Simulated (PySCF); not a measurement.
# C4H9Ga: NMR shifts at several levels of theory

How much do the NMR shifts of C4H9Ga (`C=[C]([GaH2])CC`) depend on the level of theory, and what does each level cost?

Programs: PySCF 2.14.0, with density-fitted response routines of our own. Each step states its level of theory. These are calculated values for one molecule in the gas phase, unless marked as measured. Atoms are numbered from 0 throughout.

1 further run of the same task is left out (for a known fault of the program).

## 1. Starting geometry

14 atoms, charge 0, multiplicity 1; geometry from: GFN2-xTB. The atoms were then displaced at random by about 0.01 Å, so the start is not that level's minimum.

Bonds of the start (Å): C0–C1 1.36, C1–Ga2 2.02, C1–C3 1.47, C3–C4 1.54, C0–H5 1.07, C0–H6 1.06, Ga2–H7 1.58, Ga2–H8 1.61, C3–H9 1.12, C3–H10 1.09, C4–H11 1.08, C4–H12 1.10, C4–H13 1.08.

## 2. Geometry optimisation at PBE0-D3(BJ)/def2-SVP

The job: settings as JSON, then the geometry in Å.

```
{"job": {"xc": "PBE0", "basis": "def2-SVP", "d3": "d3bj", "grid": 1, "shake": 0.01, "kind": "geom"}, "charge": 0, "multiplicity": 1}
C      1.415680    -1.296190     0.751220
C      0.546530    -0.446750     0.136560
Ga     1.367070     1.338620    -0.327520
C     -0.858710    -0.768380    -0.131620
C     -1.706360     0.507070    -0.273060
H      2.424250    -0.965540     0.907640
H      1.135270    -2.260570     1.097050
H      0.746210     2.620520    -1.004460
H      2.917850     1.470570     0.086260
H     -1.298180    -1.399620     0.683410
H     -0.968350    -1.345360    -1.050560
H     -2.754710     0.302440    -0.403270
H     -1.618710     1.131800     0.629830
H     -1.355000     1.096330    -1.109230
```

Run with:

```console
> OMP_NUM_THREADS=1 python probes_run.py task.json out
```

The driver reads the jobs from task.json and runs them one after another.

The log of the run:

```text
step   0  E = -2081.84110190  max force = 0.037768
step   1  E = -2081.84808723  max force = 0.003231
step   2  E = -2081.84832206  max force = 0.002684
step   3  E = -2081.84862397  max force = 0.001490
step   4  E = -2081.84887498  max force = 0.001364
step   5  E = -2081.84951447  max force = 0.004466
step   6  E = -2081.84993268  max force = 0.005014
step   7  E = -2081.85046824  max force = 0.002730
step   8  E = -2081.85065195  max force = 0.000572
step   9  E = -2081.85065923  max force = 0.000248
optimisation converged
```

Run time: 1.9 min. Hardware: 1 thread of Arm Neoverse N1, shared host; peak memory 0.53 GiB.

The steps of the relaxation:

| step | energy from step 0 (eV) | largest force component (eV/Å) |
| --- | --- | --- |
| 0 | 0.0000 | 1.9421 |
| 1 | -0.1901 | 0.1661 |
| 2 | -0.1965 | 0.1380 |
| 3 | -0.2047 | 0.0766 |
| 4 | -0.2115 | 0.0701 |
| 5 | -0.2289 | 0.2297 |
| 6 | -0.2403 | 0.2578 |
| 7 | -0.2549 | 0.1404 |
| 8 | -0.2599 | 0.0294 |
| 9 | -0.2601 | 0.0128 |

Distances of close pairs at the start and the end, largest changes first:

| bond | before (Å) | after (Å) | change (Å) |
| --- | --- | --- | --- |
| C1–Ga2 | 2.019 | 1.963 | -0.056 |
| C1–C3 | 1.466 | 1.506 | +0.040 |
| C0–H6 | 1.062 | 1.100 | +0.038 |
| Ga2–H8 | 1.610 | 1.573 | -0.037 |
| C4–H11 | 1.076 | 1.101 | +0.025 |
| C0–H5 | 1.073 | 1.096 | +0.023 |
| C4–H13 | 1.082 | 1.103 | +0.021 |
| C0–C1 | 1.362 | 1.344 | -0.018 |

The next job starts from the end point, and lists it.

| at the end point | value |
| --- | --- |
| point group (found at 0.08 Å tolerance) | C1 |
| rotational constants (GHz, main isotopes) | 4.638, 2.022, 1.513 |
| dipole moment (D) | 0.92 |

## 3. NMR shieldings: PBE0/pcSseg-1

The job: settings as JSON, then the geometry in Å.

```
{"job": {"kind": "nmr", "xc": "PBE0", "basis": "pcSseg-1", "pop": false}, "charge": 0, "multiplicity": 1}
C      1.261050    -1.134870     0.945804
C      0.618153    -0.346241     0.067276
Ga     1.606536     1.206206    -0.614540
C     -0.790470    -0.641263    -0.376362
C     -1.781642     0.437216     0.050065
H      2.280272    -0.920873     1.286114
H      0.792921    -2.037696     1.364656
H      0.997192     2.155663    -1.713506
H      3.051175     1.456700    -0.043486
H     -1.112147    -1.621193     0.019840
H     -0.815666    -0.730564    -1.477163
H     -2.802331     0.200814    -0.287367
H     -1.802275     0.542469     1.145929
H     -1.512192     1.418442    -0.374534
```

Method: GIAO PBE0/pcSseg-1 NMR shielding, non-relativistic, gas phase.

The log of the run:

```text
coarse grid: 50384 points
cycle   1  E = -2081.8833451513  dE = -3.166e-01  |g| = 9.937e-01  |ddm| = 3.324e+00
cycle   2  E = -2081.8209411555  dE =  6.240e-02  |g| = 1.169e+00  |ddm| = 1.135e+00
cycle   3  E = -2081.9763071037  dE = -1.554e-01  |g| = 8.368e-02  |ddm| = 7.416e-01
cycle   4  E = -2081.9772626050  dE = -9.555e-04  |g| = 4.086e-02  |ddm| = 9.848e-02
cycle   5  E = -2081.9776630120  dE = -4.004e-04  |g| = 9.273e-03  |ddm| = 3.913e-02
cycle   6  E = -2081.9776826711  dE = -1.966e-05  |g| = 3.697e-03  |ddm| = 1.090e-02
cycle   7  E = -2081.9776862392  dE = -3.568e-06  |g| = 4.690e-04  |ddm| = 3.340e-03
final grid: 106472 points
cycle   8  E = -2081.9777489847  dE = -4.733e-08  |g| = 4.646e-04  |ddm| = 2.127e-03
cycle   9  E = -2081.9777489503  dE =  3.446e-08  |g| = 5.894e-04  |ddm| = 9.819e-04
cycle  10  E = -2081.9777490388  dE = -8.851e-08  |g| = 9.643e-05  |ddm| = 5.535e-04
cycle  11  E = -2081.9777490412  dE = -2.459e-09  |g| = 2.324e-05  |ddm| = 1.062e-04
cycle  12  E = -2081.9777490414  dE = -1.205e-10  |g| = 2.233e-06  |ddm| = 2.021e-05
converged SCF energy = -2081.9777490414

GIAO shielding tensors (ppm)
atom      isotropic    diamagn.    paramagn.     s11        s22        s33       span
  0 C       40.417     254.096    -213.679    -71.763     57.159    135.854    207.617
  1 C        8.834     262.070    -253.236   -101.315    -37.331    165.148    266.463
  2 Ga    1167.582    2638.344   -1470.763   1043.649   1079.814   1379.282    335.633
  3 C      146.496     245.152     -98.656    132.657    138.333    168.499     35.842
  4 C      165.738     248.062     -82.324    154.412    159.076    183.725     29.313
  5 H       25.203      30.593      -5.390     22.207     23.301     30.099      7.892
  6 H       24.780      31.026      -6.246     21.545     24.366     28.428      6.883
  7 H       25.063      27.872      -2.809     20.264     21.414     33.510     13.246
  8 H       25.407      28.193      -2.786     20.405     21.491     34.324     13.919
  9 H       29.138      31.366      -2.227     25.224     28.473     33.718      8.494
 10 H       28.680      30.487      -1.807     25.633     27.172     33.236      7.603
 11 H       29.954      28.572       1.382     25.884     26.893     37.083     11.199
 12 H       30.493      30.189       0.304     26.908     28.687     35.884      8.977
 13 H       29.944      30.379      -0.435     25.680     29.514     34.639      8.959
```

Run time: 23 s. Hardware: 1 thread of Arm Neoverse N1, shared host; peak memory 0.88 GiB.

The references, computed at this level on geometries of the same kind, shield at (ppm): ¹H TMS 31.27, ¹³C TMS 184.4, ⁷¹Ga GaH4- 1710. Their shielding less the atom's gives the shift. The references are single molecules in the gas phase. Shifts against hydride references such as AlH4− lie on their own scale. Atoms listed in one row are averaged.

| atoms | environment | σ (ppm) | δ (ppm) |
| --- | --- | --- | --- |
| C1 | fully substituted alkene carbon | 8.8 | 175.6 |
| C0 | terminal =CH2 carbon | 40.4 | 144.0 |
| C3 | allylic sp3 CH2 | 146.5 | 37.9 |
| C4 | methyl carbon | 165.7 | 18.7 |
| H6 | hydrogen on a terminal =CH2 carbon | 24.78 | 6.49 |
| H5 | hydrogen on a terminal =CH2 carbon | 25.20 | 6.06 |
| H7, H8 | hydrogen on a Ga bonded to C | 25.23 | 6.03 |
| H9, H10 | hydrogen on an allylic sp3 CH2 | 28.91 | 2.36 |
| H11, H12, H13 | hydrogen on a methyl carbon | 30.13 | 1.14 |
| Ga2 | Ga bonded to C, 2 H | 1168 | 543 |

## 4. Nuclear shieldings: mPW1PW91/pcSseg-1

Same as in step 3 but for these lines:

```diff
@@ -1,2 +1,2 @@
-{"job": {"kind": "nmr", "xc": "PBE0", "basis": "pcSseg-1", "pop": false}, "charge": 0, "multiplicity": 1}
+{"job": {"kind": "nmr", "xc": "mPW1PW91", "basis": "pcSseg-1", "pop": false}, "charge": 0, "multiplicity": 1}
 C      1.261050    -1.134870     0.945804
```

With the program's defaults for keys left out, this is: GIAO mPW1PW91/pcSseg-1 NMR shielding, non-relativistic, gas phase.

The log of the run:

```text
coarse grid: 50384 points
cycle   1  E = -2082.4606421029  dE = -3.160e-01  |g| = 9.824e-01  |ddm| = 3.324e+00
cycle   2  E = -2082.3992239774  dE =  6.142e-02  |g| = 1.157e+00  |ddm| = 1.131e+00
cycle   3  E = -2082.5528546272  dE = -1.536e-01  |g| = 8.317e-02  |ddm| = 7.379e-01
cycle   4  E = -2082.5537852188  dE = -9.306e-04  |g| = 4.099e-02  |ddm| = 9.705e-02
cycle   5  E = -2082.5541868918  dE = -4.017e-04  |g| = 9.324e-03  |ddm| = 3.883e-02
cycle   6  E = -2082.5542068139  dE = -1.992e-05  |g| = 3.693e-03  |ddm| = 1.093e-02
cycle   7  E = -2082.5542103724  dE = -3.558e-06  |g| = 4.736e-04  |ddm| = 3.348e-03
final grid: 106472 points
cycle   8  E = -2082.5542517603  dE = -5.080e-08  |g| = 4.715e-04  |ddm| = 2.171e-03
cycle   9  E = -2082.5542517275  dE =  3.276e-08  |g| = 5.872e-04  |ddm| = 9.922e-04
cycle  10  E = -2082.5542518168  dE = -8.931e-08  |g| = 9.286e-05  |ddm| = 5.588e-04
cycle  11  E = -2082.5542518191  dE = -2.266e-09  |g| = 2.399e-05  |ddm| = 1.035e-04
cycle  12  E = -2082.5542518192  dE = -1.387e-10  |g| = 2.487e-06  |ddm| = 2.123e-05
converged SCF energy = -2082.5542518192

GIAO shielding tensors (ppm)
atom      isotropic    diamagn.    paramagn.     s11        s22        s33       span
  0 C       39.639     254.056    -214.416    -73.117     56.728    135.307    208.424
  1 C        8.345     262.379    -254.034   -101.958    -37.467    164.459    266.417
  2 Ga    1164.150    2638.516   -1474.366   1041.398   1076.477   1374.575    333.177
  3 C      145.768     245.230     -99.462    132.107    137.616    167.581     35.474
  4 C      164.774     248.063     -83.289    153.573    158.182    182.569     28.996
  5 H       25.266      30.640      -5.373     22.262     23.376     30.161      7.899
  6 H       24.850      31.073      -6.223     21.615     24.419     28.518      6.903
  7 H       25.153      27.943      -2.791     20.354     21.494     33.610     13.257
  8 H       25.489      28.255      -2.766     20.492     21.554     34.420     13.928
  9 H       29.194      31.415      -2.220     25.290     28.537     33.754      8.464
 10 H       28.750      30.552      -1.802     25.714     27.256     33.281      7.567
 11 H       30.009      28.603       1.407     25.972     26.965     37.091     11.120
 12 H       30.540      30.255       0.284     26.979     28.744     35.896      8.917
 13 H       29.996      30.452      -0.455     25.752     29.590     34.647      8.896
```

It took 23 s on 1 thread of Arm Neoverse N1, shared host; peak memory 0.87 GiB.

Key values: δ C1 175.2, C0 143.9, C3 37.8, C4 18.8, H6 6.47, H5 6.05 ppm.

## 5. Shielding tensors: WP04/pcSseg-1

Same as in step 4 but for these lines:

```diff
@@ -1,2 +1,2 @@
-{"job": {"kind": "nmr", "xc": "mPW1PW91", "basis": "pcSseg-1", "pop": false}, "charge": 0, "multiplicity": 1}
+{"job": {"kind": "nmr", "xc": "WP04", "basis": "pcSseg-1", "pop": false}, "charge": 0, "multiplicity": 1}
 C      1.261050    -1.134870     0.945804
```

Method: GIAO WP04/pcSseg-1 NMR shielding, non-relativistic, gas phase.

The log of the run:

```text
coarse grid: 50384 points
cycle   1  E = -2097.1888322575  dE = -3.823e-01  |g| = 7.028e-01  |ddm| = 3.377e+00
cycle   2  E = -2097.0573465195  dE =  1.315e-01  |g| = 9.775e-01  |ddm| = 1.366e+00
cycle   3  E = -2097.2977979091  dE = -2.405e-01  |g| = 1.183e-01  |ddm| = 9.647e-01
cycle   4  E = -2097.3003000415  dE = -2.502e-03  |g| = 6.971e-02  |ddm| = 1.564e-01
cycle   5  E = -2097.3013841086  dE = -1.084e-03  |g| = 2.269e-02  |ddm| = 6.140e-02
cycle   6  E = -2097.3015112895  dE = -1.272e-04  |g| = 7.641e-03  |ddm| = 2.345e-02
cycle   7  E = -2097.3015260376  dE = -1.475e-05  |g| = 8.500e-04  |ddm| = 6.729e-03
cycle   8  E = -2097.3015262158  dE = -1.782e-07  |g| = 2.345e-04  |ddm| = 1.133e-03
final grid: 106472 points
cycle   9  E = -2097.3016033699  dE = -8.437e-08  |g| = 3.077e-04  |ddm| = 2.835e-03
cycle  10  E = -2097.3016033435  dE =  2.643e-08  |g| = 4.500e-04  |ddm| = 6.129e-04
cycle  11  E = -2097.3016033905  dE = -4.705e-08  |g| = 9.290e-05  |ddm| = 3.741e-04
cycle  12  E = -2097.3016033928  dE = -2.263e-09  |g| = 1.396e-05  |ddm| = 8.056e-05
cycle  13  E = -2097.3016033928  dE = -4.593e-11  |g| = 3.385e-06  |ddm| = 1.512e-05
converged SCF energy = -2097.3016033928

GIAO shielding tensors (ppm)
atom      isotropic    diamagn.    paramagn.     s11        s22        s33       span
  0 C       31.916     255.292    -223.375    -83.172     51.620    127.301    210.473
  1 C       -1.570     262.900    -264.470   -112.263    -44.352    151.905    264.168
  2 Ga    1208.678    2644.245   -1435.567   1116.379   1140.336   1369.318    252.939
  3 C      133.721     247.230    -113.509    120.907    125.883    154.375     33.468
  4 C      152.421     248.733     -96.313    141.866    145.751    169.645     27.780
  5 H       25.834      30.980      -5.147     22.917     24.096     30.488      7.572
  6 H       25.513      31.686      -6.173     22.365     24.982     29.190      6.825
  7 H       26.288      29.215      -2.927     21.493     22.572     34.798     13.305
  8 H       26.593      29.320      -2.726     21.728     22.449     35.603     13.876
  9 H       29.526      31.792      -2.266     25.879     28.962     33.737      7.858
 10 H       29.170      31.094      -1.924     26.341     27.840     33.330      6.989
 11 H       30.318      28.511       1.807     26.667     27.508     36.779     10.112
 12 H       30.786      31.025      -0.238     27.539     29.093     35.727      8.188
 13 H       30.339      31.396      -1.057     26.381     30.069     34.567      8.187
```

It took 23 s on 1 thread of Arm Neoverse N1, shared host; peak memory 0.88 GiB.

This run: δ C1 174.0, C0 140.5, C3 38.7, C4 20.0, H6 6.05, H5 5.73 ppm.

## 6. NMR shieldings: B97-2/pcSseg-1

Same as in step 5 but for these lines:

```diff
@@ -1,2 +1,2 @@
-{"job": {"kind": "nmr", "xc": "WP04", "basis": "pcSseg-1", "pop": false}, "charge": 0, "multiplicity": 1}
+{"job": {"kind": "nmr", "xc": "B97-2", "basis": "pcSseg-1", "pop": false}, "charge": 0, "multiplicity": 1}
 C      1.261050    -1.134870     0.945804
```

Method: GIAO B97-2/pcSseg-1 NMR shielding, non-relativistic, gas phase.

The log of the run:

```text
coarse grid: 50384 points
cycle   1  E = -2082.7889319927  dE = -3.421e-01  |g| = 8.817e-01  |ddm| = 3.324e+00
cycle   2  E = -2082.7268731649  dE =  6.206e-02  |g| = 1.058e+00  |ddm| = 1.102e+00
cycle   3  E = -2082.8703876452  dE = -1.435e-01  |g| = 8.859e-02  |ddm| = 7.333e-01
cycle   4  E = -2082.8715525992  dE = -1.165e-03  |g| = 4.370e-02  |ddm| = 1.077e-01
cycle   5  E = -2082.8720090782  dE = -4.565e-04  |g| = 1.017e-02  |ddm| = 4.164e-02
cycle   6  E = -2082.8720333986  dE = -2.432e-05  |g| = 4.003e-03  |ddm| = 1.195e-02
cycle   7  E = -2082.8720376276  dE = -4.229e-06  |g| = 5.111e-04  |ddm| = 3.681e-03
final grid: 106472 points
cycle   8  E = -2082.8720736262  dE = -4.954e-08  |g| = 5.221e-04  |ddm| = 2.316e-03
cycle   9  E = -2082.8720735724  dE =  5.386e-08  |g| = 6.864e-04  |ddm| = 1.117e-03
cycle  10  E = -2082.8720736946  dE = -1.223e-07  |g| = 1.142e-04  |ddm| = 6.573e-04
cycle  11  E = -2082.8720736981  dE = -3.458e-09  |g| = 2.621e-05  |ddm| = 1.235e-04
cycle  12  E = -2082.8720736983  dE = -1.774e-10  |g| = 2.984e-06  |ddm| = 2.483e-05
converged SCF energy = -2082.8720736983

GIAO shielding tensors (ppm)
atom      isotropic    diamagn.    paramagn.     s11        s22        s33       span
  0 C       43.544     254.071    -210.527    -65.930     60.712    135.850    201.780
  1 C       12.383     261.987    -249.604    -94.422    -32.523    164.095    258.517
  2 Ga    1179.706    2639.481   -1459.775   1063.501   1096.300   1379.318    315.818
  3 C      145.930     245.345     -99.416    132.490    138.054    167.245     34.755
  4 C      164.643     247.922     -83.279    153.587    157.957    182.386     28.800
  5 H       25.377      30.712      -5.335     22.440     23.478     30.213      7.773
  6 H       24.962      31.189      -6.227     21.785     24.531     28.571      6.786
  7 H       25.281      28.140      -2.859     20.487     21.624     33.731     13.244
  8 H       25.624      28.420      -2.797     20.641     21.683     34.547     13.906
  9 H       29.253      31.464      -2.211     25.398     28.614     33.747      8.348
 10 H       28.803      30.616      -1.813     25.783     27.344     33.283      7.500
 11 H       30.052      28.615       1.437     26.068     27.045     37.044     10.975
 12 H       30.593      30.359       0.234     27.086     28.813     35.879      8.793
 13 H       30.051      30.574      -0.523     25.862     29.655     34.637      8.775
```

It took 23 s on 1 thread of Arm Neoverse N1, shared host; peak memory 0.88 GiB.

Key values: δ C1 171.3, C0 140.1, C3 37.8, C4 19.0, H6 6.41, H5 6.00 ppm.

## 7. Nuclear shieldings: BHandHLYP/pcSseg-1

Same as in step 6 but for these lines:

```diff
@@ -1,2 +1,2 @@
-{"job": {"kind": "nmr", "xc": "B97-2", "basis": "pcSseg-1", "pop": false}, "charge": 0, "multiplicity": 1}
+{"job": {"kind": "nmr", "xc": "BHandHLYP", "basis": "pcSseg-1", "pop": false}, "charge": 0, "multiplicity": 1}
 C      1.261050    -1.134870     0.945804
```

Method: GIAO BHandHLYP/pcSseg-1 NMR shielding, non-relativistic, gas phase.

The log of the run:

```text
coarse grid: 50384 points
cycle   1  E = -2082.2329733965  dE = -2.385e-01  |g| = 7.626e-01  |ddm| = 3.263e+00
cycle   2  E = -2082.2423942234  dE = -9.421e-03  |g| = 7.179e-01  |ddm| = 7.331e-01
cycle   3  E = -2082.2912150329  dE = -4.882e-02  |g| = 5.646e-02  |ddm| = 3.947e-01
cycle   4  E = -2082.2915897232  dE = -3.747e-04  |g| = 1.558e-02  |ddm| = 4.543e-02
cycle   5  E = -2082.2916423884  dE = -5.267e-05  |g| = 6.174e-03  |ddm| = 1.642e-02
cycle   6  E = -2082.2916511733  dE = -8.785e-06  |g| = 1.790e-03  |ddm| = 6.115e-03
final grid: 106472 points
cycle   7  E = -2082.2916860039  dE =  2.406e-07  |g| = 2.090e-03  |ddm| = 3.262e-03
cycle   8  E = -2082.2916853823  dE =  6.216e-07  |g| = 2.607e-03  |ddm| = 3.799e-03
cycle   9  E = -2082.2916871138  dE = -1.731e-06  |g| = 1.729e-04  |ddm| = 2.136e-03
cycle  10  E = -2082.2916871210  dE = -7.197e-09  |g| = 9.274e-06  |ddm| = 1.157e-04
cycle  11  E = -2082.2916871210  dE = -4.457e-11  |g| = 4.449e-06  |ddm| = 2.212e-05
converged SCF energy = -2082.2916871210

GIAO shielding tensors (ppm)
atom      isotropic    diamagn.    paramagn.     s11        s22        s33       span
  0 C       39.200     253.920    -214.720    -81.632     62.402    136.830    218.462
  1 C        6.486     261.998    -255.512   -111.125    -37.930    168.513    279.638
  2 Ga    1241.059    2638.202   -1397.143   1131.107   1166.788   1425.281    294.174
  3 C      147.141     244.017     -96.877    133.578    139.384    168.460     34.882
  4 C      164.971     246.969     -81.998    153.242    158.847    182.824     29.582
  5 H       25.513      30.766      -5.253     22.480     23.491     30.567      8.087
  6 H       25.082      31.181      -6.099     21.789     24.462     28.996      7.207
  7 H       25.570      28.211      -2.640     20.703     21.844     34.164     13.461
  8 H       25.887      28.505      -2.618     20.993     21.727     34.940     13.947
  9 H       29.375      31.445      -2.069     25.386     28.730     34.010      8.625
 10 H       28.978      30.631      -1.653     25.905     27.430     33.598      7.693
 11 H       30.123      28.659       1.464     26.040     27.038     37.292     11.251
 12 H       30.658      30.289       0.369     27.053     28.861     36.059      9.005
 13 H       30.123      30.549      -0.426     25.805     29.728     34.837      9.032
```

Run time: 23 s. Hardware: 1 thread of Arm Neoverse N1, shared host; peak memory 0.88 GiB.

In short: δ C1 177.5, C0 144.8, C3 36.8, C4 19.0, H6 6.36, H5 5.93 ppm.

## 8. Nuclear shieldings: CAM-B3LYP/pcSseg-1

Same as in step 7 but for these lines:

```diff
@@ -1,2 +1,2 @@
-{"job": {"kind": "nmr", "xc": "BHandHLYP", "basis": "pcSseg-1", "pop": false}, "charge": 0, "multiplicity": 1}
+{"job": {"kind": "nmr", "xc": "CAM-B3LYP", "basis": "pcSseg-1", "pop": false}, "charge": 0, "multiplicity": 1}
 C      1.261050    -1.134870     0.945804
```

Level: GIAO CAM-B3LYP/pcSseg-1 NMR shielding, non-relativistic, gas phase.

The log of the run:

```text
coarse grid: 50384 points
cycle   1  E = -2082.3810615531  dE = -2.308e-01  |g| = 9.599e-01  |ddm| = 3.280e+00
cycle   2  E = -2082.3688808204  dE =  1.218e-02  |g| = 1.012e+00  |ddm| = 9.049e-01
cycle   3  E = -2082.4600943156  dE = -9.121e-02  |g| = 6.146e-02  |ddm| = 5.170e-01
cycle   4  E = -2082.4604580422  dE = -3.637e-04  |g| = 1.754e-02  |ddm| = 4.504e-02
cycle   5  E = -2082.4605285501  dE = -7.051e-05  |g| = 5.402e-03  |ddm| = 1.615e-02
cycle   6  E = -2082.4605349523  dE = -6.402e-06  |g| = 2.341e-03  |ddm| = 6.571e-03
final grid: 106472 points
cycle   7  E = -2082.4605628503  dE =  8.427e-07  |g| = 3.047e-03  |ddm| = 4.258e-03
cycle   8  E = -2082.4605609929  dE =  1.857e-06  |g| = 4.100e-03  |ddm| = 5.373e-03
cycle   9  E = -2082.4605651506  dE = -4.158e-06  |g| = 1.826e-04  |ddm| = 3.077e-03
cycle  10  E = -2082.4605651586  dE = -8.072e-09  |g| = 1.174e-05  |ddm| = 1.232e-04
cycle  11  E = -2082.4605651587  dE = -8.913e-11  |g| = 6.124e-06  |ddm| = 3.421e-05
converged SCF energy = -2082.4605651587

GIAO shielding tensors (ppm)
atom      isotropic    diamagn.    paramagn.     s11        s22        s33       span
  0 C       36.713     253.509    -216.796    -80.524     56.222    134.440    214.964
  1 C        2.627     261.032    -258.404   -113.383    -43.385    164.650    278.033
  2 Ga    1130.233    2638.343   -1508.111    988.865   1028.038   1373.795    384.931
  3 C      144.927     244.287     -99.360    130.442    137.194    167.145     36.703
  4 C      163.932     246.765     -82.833    152.046    157.538    182.212     30.167
  5 H       25.373      30.601      -5.228     22.421     23.471     30.227      7.807
  6 H       24.959      31.079      -6.121     21.726     24.492     28.658      6.932
  7 H       25.116      28.063      -2.948     20.363     21.501     33.483     13.120
  8 H       25.449      28.343      -2.895     20.552     21.530     34.265     13.714
  9 H       29.247      31.292      -2.044     25.355     28.656     33.732      8.377
 10 H       28.798      30.458      -1.660     25.859     27.291     33.245      7.386
 11 H       30.020      28.486       1.534     26.013     27.007     37.038     11.026
 12 H       30.546      30.198       0.348     26.987     28.799     35.852      8.865
 13 H       29.975      30.454      -0.479     25.724     29.574     34.628      8.904
```

Run time: 31 s. Hardware: 1 thread of Arm Neoverse N1, shared host; peak memory 0.91 GiB.

This run: δ C1 179.8, C0 145.7, C3 37.5, C4 18.5, H6 6.37, H7 6.05 ppm (means over like atoms).

[end of part 1 of 2]
